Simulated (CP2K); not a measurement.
**C2H5AlBN (SMILES B[C]1=C[NH][AlH]1) at GFN2-xTB**

Aim: the energy change on altering one bond length of C2H5AlBN at GFN2-xTB, from 2 runs. 

Program for the calculation: CP2K 2026.2.

4 further runs of the same task are left out: 2 that didn't finish, 2 set aside as unsound or not needed.

## (1) The system as given

C2H5AlBN: 10 atoms, total charge 0, spin state singlet. SMILES: `B[C]1=C[NH][AlH]1`. The shape is that of a PBE0-D4/def2-TZVP optimisation.

Bond lengths: B1–C2 1.492 Å, C2–C3 1.391 Å, C3–N4 1.360 Å, C2–Al5 1.916 Å, N4–Al5 1.853 Å, B1–H6 1.207 Å, B1–H7 1.201 Å, C3–H8 1.094 Å, N4–H9 1.004 Å, Al5–H10 1.581 Å. Some angles: B1–C2–C3 124.0°, B1–C2–Al5 153.2°, C3–C2–Al5 82.9°, C2–C3–N4 115.0°, C3–N4–Al5 86.1°, C2–Al5–N4 76.0°, C2–B1–H6 119.4°, C2–B1–H7 122.5°, C2–C3–H8 124.7°, N4–C3–H8 120.3°.

## (2) The energy at GFN2-xTB

Input file molecule.inp:

```
&FORCE_EVAL
  METHOD QS
  &DFT
    &QS
      METHOD XTB
      EPS_DEFAULT 1.0E-10
      &XTB
        GFN_TYPE TBLITE
        &TBLITE
          METHOD GFN2
        &END TBLITE
        CHECK_ATOMIC_CHARGES F
      &END XTB
    &END QS
    &POISSON
      PERIODIC NONE
      POISSON_SOLVER ANALYTIC
    &END POISSON
    ! SCF settings
    &SCF
      SCF_GUESS ATOMIC
      EPS_SCF 1.0E-06
      MAX_SCF 150
      ADDED_MOS 8
      &DIAGONALIZATION
        ALGORITHM STANDARD
      &END DIAGONALIZATION
      &MIXING
        METHOD DIRECT_P_MIXING
        ALPHA 0.4
      &END MIXING
    &END SCF
    &PRINT
      &MOMENTS
        PERIODIC F
        REFERENCE COM
        MAX_MOMENT 1
      &END MOMENTS
      &MO ON
        ENERGIES T
        OCCUPATION_NUMBERS T
        NDIGITS 6
        &EACH
          QS_SCF 0
        &END EACH
        ADD_LAST NUMERIC
      &END MO
      &HIRSHFELD OFF
      &END HIRSHFELD
    &END PRINT
  &END DFT
  &SUBSYS
    &CELL
      ABC 21.6 18.4 20.7
      PERIODIC NONE
    &END CELL
    &COORD
      B      9.125650     9.768700     9.002750
      C     10.234850     9.434800     9.942650
      C     10.063650     8.720700    11.123750
      N     11.199550     8.518500    11.844250
      Al    12.067150     9.456900    10.501950
      H      8.002950     9.409000     9.259750
      H      9.302450    10.387400     7.988850
      H      9.105650     8.332800    11.483150
      H     11.170650     8.012600    12.711150
      H     13.597050     9.827500    10.359250
    &END COORD
  &END SUBSYS
&END FORCE_EVAL

&GLOBAL
  PROJECT_NAME molecule
  RUN_TYPE ENERGY
  PRINT_LEVEL MEDIUM
&END GLOBAL
```

On the command line:

```sh
$ OMP_NUM_THREADS=1 cp2k.psmp molecule.inp > molecule.out
```

The log of the run:

```text
CP2K| version string:                                       CP2K version 2026.2
[...]
 GLOBAL| Method name                                                        CP2K
[...]
 GLOBAL| Run type                                                         ENERGY
[...]
                             - Atoms:                                         10
[...]
                             - Spherical basis functions:                     30
[...]
 Number of electrons:                                                         24
[...]
  *** SCF run converged in    18 steps ***
[...]
  Fermi energy:                                                -0.28492394468773
[...]
 TB_DIPOLE| Moment [Debye]          0.72747261      -0.62051557       1.31189382
 TB_DIPOLE| Derivative [a.u.]       0.00000000       0.00000000       0.00000000
[...]
 ENERGY| Total FORCE_EVAL ( QS ) energy [hartree]            -12.005560732316221
[...]
```

Wall time 0.22 s (1 thread of Arm Neoverse V2, shared host).

## (3) The distorted shape at the same level

Input file calc.inp:

```
&GLOBAL
    PROJECT calc
    RUN_TYPE ENERGY
    PRINT_LEVEL MEDIUM
&END GLOBAL

&FORCE_EVAL
    METHOD QUICKSTEP
    &DFT
        &QS
            METHOD XTB
            EPS_DEFAULT 1.0E-10
            &XTB
                GFN_TYPE TBLITE
                &TBLITE
                    METHOD GFN2
                &END TBLITE
                CHECK_ATOMIC_CHARGES F
            &END XTB
        &END QS
        &POISSON
            PERIODIC NONE
            POISSON_SOLVER ANALYTIC
        &END POISSON
        &SCF
            SCF_GUESS ATOMIC
            EPS_SCF 1.0E-06
            MAX_SCF 150
            ADDED_MOS 8
            &DIAGONALIZATION
                ALGORITHM STANDARD
            &END DIAGONALIZATION
            &MIXING
                METHOD DIRECT_P_MIXING
                ALPHA 0.4
            &END MIXING
        &END SCF
        &PRINT
            &MOMENTS
                PERIODIC F
                REFERENCE COM
                MAX_MOMENT 1
            &END MOMENTS
            &MO ON
                ENERGIES T
                OCCUPATION_NUMBERS T
                NDIGITS 6
                &EACH
                    QS_SCF 0
                &END EACH
                ADD_LAST NUMERIC
            &END MO
            &HIRSHFELD OFF
            &END HIRSHFELD
        &END PRINT
    &END DFT
    &SUBSYS
        &CELL
            ABC 21.6 18.9 21.5
            PERIODIC NONE
        &END CELL
        &COORD
            B      9.125650     9.771228     9.808297
            C     10.234850     9.437328    10.748197
            C     10.063650     8.723228    11.929297
            N     11.199550     8.521028    12.649797
            Al    12.067150     9.459428    11.307497
            H      8.002950     9.411528    10.065297
            H      9.443886    10.884872     7.983303
            H      9.105650     8.335328    12.288697
            H     11.170650     8.015128    13.516697
            H     13.597050     9.830028    11.164797
        &END COORD
    &END SUBSYS
&END FORCE_EVAL
```

On the command line:

```sh
$ OMP_NUM_THREADS=1 cp2k.psmp -i calc.inp -o calc.out
```

The log of the run:

```text
CP2K| version string:                                       CP2K version 2026.2
[...]
 GLOBAL| Method name                                                        CP2K
[...]
 GLOBAL| Run type                                                         ENERGY
[...]
                             - Atoms:                                         10
[...]
                             - Spherical basis functions:                     30
[...]
 Number of electrons:                                                         24
[...]
  *** SCF run converged in    22 steps ***
[...]
  Fermi energy:                                                -0.30640837814742
[...]
 TB_DIPOLE| Moment [Debye]          1.05779903      -1.99850080       3.80623899
 TB_DIPOLE| Derivative [a.u.]       0.00000000       0.00000000       0.00000000
[...]
 ENERGY| Total FORCE_EVAL ( QS ) energy [hartree]            -11.904063602109273
[...]
```

Wall time 0.22 s (1 thread of Arm Neoverse V2, shared host).

## (4) Results

At GFN2-xTB:

```
                                                         quantity          value
                                        first shape: total energy   -12.00556 Eh
           first shape: dipole moment (from atomic charges alone)         1.62 D
                                         first shape: HOMO energy       -9.86 eV
                                         first shape: LUMO energy       -6.86 eV
                                       first shape: HOMO–LUMO gap        3.00 eV
                                   first shape: dispersion energy  -14.31 kJ/mol
                                    distorted shape: total energy   -11.90406 Eh
       distorted shape: dipole moment (from atomic charges alone)         4.43 D
                                     distorted shape: HOMO energy       -9.43 eV
                                     distorted shape: LUMO energy       -7.44 eV
                                   distorted shape: HOMO–LUMO gap        1.99 eV
                               distorted shape: dispersion energy  -16.83 kJ/mol
energy change with the B1–H7 bond stretched from 1.201 to 2.161 Å       2.762 eV
```

In words: With the B1–H7 bond stretched from 1.201 to 2.161 Å the energy rises by 2.76 eV (266 kJ/mol). The first shape isn't relaxed at this level, so the change isn't measured from a minimum. The dipole (first shape) comes from point charges on the atoms alone, without atomic dipoles, so it is partial. The dipole (distorted shape) comes from point charges on the atoms alone, without atomic dipoles, so it is partial.
